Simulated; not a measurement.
# Cd2SeS: the cost of one run

Computed with an electronic-structure code (DFT PBE, scalar-relativistic, plane waves, PAW, unless a step's input says otherwise).

**1. The starting structure**

Symmetry: P-4m2, No. 115, tetragonal system. The conventional cell has a = 4.133 Å, b = 4.133 Å, c = 5.845 Å, α = 90.00°, β = 90.00°, γ = 90.00°. Around Cd (site symmetry 2mm) lie 2 S at 2.53 Å and 2 Se at 2.53 Å. Around Se (site symmetry -4m2) lie 4 Cd at 2.53 Å. S (site symmetry -4m2) is surrounded by 4 Cd at 2.53 Å.

Coordinates:

```cif
data_structure
_symmetry_space_group_name_H-M 'P 1'
_symmetry_Int_Tables_number 1
_cell_length_a 4.1333
_cell_length_b 4.1333
_cell_length_c 5.8453
_cell_angle_alpha 90.000
_cell_angle_beta 90.000
_cell_angle_gamma 90.000
_cell_volume 99.86
loop_
_atom_site_label
_atom_site_type_symbol
_atom_site_fract_x
_atom_site_fract_y
_atom_site_fract_z
_atom_site_occupancy
Cd1 Cd 0.50000 0.00000 0.75000 1
Cd2 Cd 0.00000 0.50000 0.25000 1
Se1 Se 0.00000 0.00000 0.50000 1
S1 S 0.50000 0.50000 0.00000 1
```

The start is an ordering of an alloy on its end members' structure types: elements ordered on the sites of the CdS type, S/Se on S (P-4m2, No. 115).

**2. A first look at the guess**

The input, input.yaml:

```yaml
crystal:
  lattice:
    - [4.13328643, 0.0, 0.0]
    - [0.0, 4.13328643, 0.0]
    - [0.0, 0.0, 5.84534973]
  atoms:
    - { symbol: Cd, position: [0.5, 0.0, 0.75] }
    - { symbol: Cd, position: [0.0, 0.5, 0.25] }
    - { symbol: Se, position: [0.0, 0.0, 0.5] }
    - { symbol: S, position: [0.5, 0.5, 0.0] }
basis:
  ecutwfc: 420
kpoints:
  mp_grid: { grid: [4, 4, 4] }
hamiltonian:
  xc: pbe
scf:
  occupations: { method: gaussian, width: 0.1 }
  lower_state_search: "off"
output:
  forces: true
  stress: true
  eigenvalues: true
```

Launch:

```
dft run input.yaml --threads 1 --pin off --max-ram 2560MiB --backend cpu --events-out ev --progress --plain --runs-dir out
```

**Question.** How long does this run take on 1 thread of Intel Xeon 6975P-C (Granite Rapids), shared host, and how much memory does it need?

About 2.6 s, with a peak of 0.38 GiB.
